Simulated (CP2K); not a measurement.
**PM6 run of C2H6ClNSi (SMILES CN(C)[Si]Cl)**

What is the energy change on altering one bond length of C2H6ClNSi at PM6? 

The calculation is run with CP2K 2026.2.

4 further runs of the same task are left out: 3 that didn't finish, 1 set aside as unsound or not needed.

## Step 1: The structure to begin with

C2H6ClNSi: 11 atoms, total charge 0, spin state singlet. SMILES: `CN(C)[Si]Cl`. The coordinates come from a PBE0-D4/def2-TZVP relaxation. This is one conformer, not always the lowest.

Bond lengths: C1–N2 1.451 Å, N2–C3 1.444 Å, N2–Si4 1.710 Å, Si4–Cl5 2.109 Å, C1–H6 1.096 Å, C1–H7 1.094 Å, C1–H8 1.096 Å, C3–H9 1.088 Å, C3–H10 1.096 Å, C3–H11 1.096 Å. Some angles: C1–N2–C3 112.7°, C1–N2–Si4 115.8°, C3–N2–Si4 131.5°, N2–Si4–Cl5 101.6°, N2–C1–H6 111.0°, N2–C1–H7 110.3°, N2–C1–H8 111.0°, N2–C3–H9 110.6°, N2–C3–H10 110.5°, N2–C3–H11 110.5°.

## Step 2: The energy at PM6

The input, qs.inp:

```
&GLOBAL
   PROJECT qs
   RUN_TYPE ENERGY
   PRINT_LEVEL MEDIUM
&END

&FORCE_EVAL
   METHOD Quickstep
   &DFT
      &QS
         METHOD PM6
         EPS_DEFAULT 1.0E-10
         &SE
            &COULOMB
               CUTOFF [angstrom] 50
               RC_RANGE [angstrom] 0
            &END
            &EXCHANGE
               CUTOFF [angstrom] 50
               RC_RANGE [angstrom] 0
            &END
         &END
      &END
      &POISSON
         PERIODIC NONE
         POISSON_SOLVER ANALYTIC
      &END
      &SCF
         SCF_GUESS ATOMIC
         EPS_SCF 1.0E-06
         MAX_SCF 40
         &OT
            MINIMIZER CG
            PRECONDITIONER FULL_ALL
         &END
         &OUTER_SCF
            EPS_SCF 1.0E-06
            MAX_SCF 8
         &END
      &END
      &PRINT
         &MOMENTS
            PERIODIC F
            REFERENCE COM
            MAX_MOMENT 1
         &END
         &MO_CUBES
            NLUMO 5
            NHOMO -1
            WRITE_CUBE F
         &END
         &HIRSHFELD OFF
         &END
      &END
   &END
   &SUBSYS
      &CELL
         ABC 12.1 14.8 13.4
         PERIODIC NONE
      &END
      &COORD
         C     -0.222300     1.314400    -0.479700
         N      0.026400    -0.108000    -0.337800
         C      0.093000    -0.526900     1.043000
         Si     0.185400    -0.985200    -1.797300
         Cl     0.521100    -2.941400    -1.083100
         H      0.573600     1.900600    -0.006600
         H     -0.265500     1.587500    -1.537900
         H     -1.174300     1.594200    -0.014500
         H      0.286700    -1.595200     1.109200
         H      0.891600     0.009900     1.568300
         H     -0.850000    -0.306800     1.557000
      &END
      &TOPOLOGY
         &CENTER_COORDINATES
         &END
      &END
   &END
&END
```

Launch:

```console
OMP_NUM_THREADS=1 cp2k.psmp -i qs.inp > qs.out 2>&1
```

Log:

```text
CP2K| version string:                                       CP2K version 2026.2
[...]
 GLOBAL| Method name                                                        CP2K
[...]
 GLOBAL| Run type                                                         ENERGY
[...]
                             - Atoms:                                         11
[...]
                             - Spherical basis functions:                     36
[...]
 Number of electrons:                                                         30
[...]
     1 OT CG       0.15E+00    0.0     0.31659672       -24.0670422408 -2.41E+01
[...]
     6 OT CG       0.39E+00    0.0     0.00000040       -30.6346786350 -2.53E-10
  *** SCF run converged in     6 steps ***
  Core-core repulsion energy [eV]:                           2046.99400824579880
  Core Hamiltonian energy [eV]:                             -1322.81044222688888
  Two-electron integral energy [eV]:                        -3115.59113135870894
  Electronic energy [eV]:                                   -2880.60600790624312
  Total energy [eV]:                                         -833.61199966044444
  Atomic reference energy [eV]:                               833.40862021233283
  Heat of formation [kcal/mol]:                                -4.69004186279304
[...]
 SE_DIPOLE| Moment [Debye]          0.54850309      -3.12184717      -1.00691129
 SE_DIPOLE| Derivative [a.u.]       0.00000000       0.00000000       0.00000000
 *** WARNING in qs_scf_post_se.F:140 :: Printing of MO cube files not ***
 *** implemented for Semi-Empirical method.                           ***
 ENERGY| Total FORCE_EVAL ( QS ) energy [hartree]            -30.634678635044665
[...]
```

Run time: 2 s. Hardware: 1 thread of AMD EPYC 7R43 (Zen 3), shared host; peak memory 0.18 GiB.

## Step 3: The distorted shape

The input, job.inp:

```
&GLOBAL
 PROJECT_NAME job
 RUN_TYPE ENERGY
 PRINT_LEVEL MEDIUM
&END

&FORCE_EVAL
 METHOD QUICKSTEP
 &DFT
  &QS
   METHOD PM6
   EPS_DEFAULT 1.0E-10
   &SE
    &COULOMB
     CUTOFF [angstrom] 50
     RC_RANGE [angstrom] 0
    &END
    &EXCHANGE
     CUTOFF [angstrom] 50
     RC_RANGE [angstrom] 0
    &END
   &END
  &END
  ! no periodic images
  &POISSON
   PERIODIC NONE
   POISSON_SOLVER ANALYTIC
  &END
  ! SCF settings
  &SCF
   SCF_GUESS ATOMIC
   EPS_SCF 1.0E-06
   MAX_SCF 40
   &OT
    MINIMIZER CG
    PRECONDITIONER FULL_ALL
   &END
   &OUTER_SCF
    EPS_SCF 1.0E-06
    MAX_SCF 8
   &END
  &END
  ! extra output
  &PRINT
   &MOMENTS
    PERIODIC F
    REFERENCE COM
    MAX_MOMENT 1
   &END
   &MO_CUBES
    NLUMO 5
    NHOMO -1
    WRITE_CUBE F
   &END
   &HIRSHFELD OFF
   &END
  &END
 &END
 &SUBSYS
  ! vacuum box
  &CELL
   ABC 12.1 14.8 13.4
   PERIODIC NONE
  &END
  &COORD
   C     -0.290088     1.688264    -0.502867
   N     -0.041388     0.265864    -0.360967
   C      0.025212    -0.153036     1.019833
   Si     0.117612    -0.611336    -1.820467
   Cl     0.453312    -2.567536    -1.106267
   H      0.505812     2.274464    -0.029767
   H     -0.333288     1.961364    -1.561067
   H     -1.242088     1.968064    -0.037667
   H      0.286700    -1.595200     1.109200
   H      0.823812     0.383764     1.545133
   H     -0.917788     0.067064     1.533833
  &END
  &TOPOLOGY
   &CENTER_COORDINATES
   &END
  &END
 &END
&END
```

Launch:

```console
OMP_NUM_THREADS=1 cp2k.psmp -i job.inp -o job.out
```

Log:

```text
CP2K| version string:                                       CP2K version 2026.2
[...]
 GLOBAL| Method name                                                        CP2K
[...]
 GLOBAL| Run type                                                         ENERGY
[...]
                             - Atoms:                                         11
[...]
                             - Spherical basis functions:                     36
[...]
 Number of electrons:                                                         30
[...]
     1 OT CG       0.15E+00    0.0     0.30889796       -24.1845197992 -2.42E+01
[...]
     6 OT CG       0.38E+00    0.0     0.00000057       -30.5910257920 -4.63E-10
  *** SCF run converged in     6 steps ***
  Core-core repulsion energy [eV]:                           2031.35117366819509
  Core Hamiltonian energy [eV]:                             -1319.90972064597167
  Two-electron integral energy [eV]:                        -3087.73119682821289
  Electronic energy [eV]:                                   -2863.77531906007789
  Total energy [eV]:                                         -832.42414539188280
  Atomic reference energy [eV]:                               833.40862021233283
  Heat of formation [kcal/mol]:                                22.70253048500545
[...]
 SE_DIPOLE| Moment [Debye]          0.48020038      -2.74804429      -1.08357611
 SE_DIPOLE| Derivative [a.u.]       0.00000000       0.00000000       0.00000000
 *** WARNING in qs_scf_post_se.F:140 :: Printing of MO cube files not ***
 *** implemented for Semi-Empirical method.                           ***
 ENERGY| Total FORCE_EVAL ( QS ) energy [hartree]            -30.591025791998412
[...]
```

Run time: 1.9 s. Hardware: 1 thread of AMD EPYC 7R43 (Zen 3), shared host; peak memory 0.18 GiB.

## Step 4: Summary of results

Level: PM6.

| quantity | value |
| --- | --- |
| first shape: total energy | -30.63468 Eh |
| first shape: dipole moment | 3.33 D |
| first shape: heat of formation | -4.7 kcal/mol |
| distorted shape: total energy | -30.59103 Eh |
| distorted shape: dipole moment | 2.99 D |
| distorted shape: heat of formation | 22.7 kcal/mol |
| energy change with the C3–H9 bond stretched from 1.088 to 1.468 Å | 1.188 eV |

**Reading.** With the C3–H9 bond stretched from 1.088 to 1.468 Å the energy rises by 1.19 eV (115 kJ/mol). The first shape isn't relaxed at this level, so the change isn't measured from a minimum.
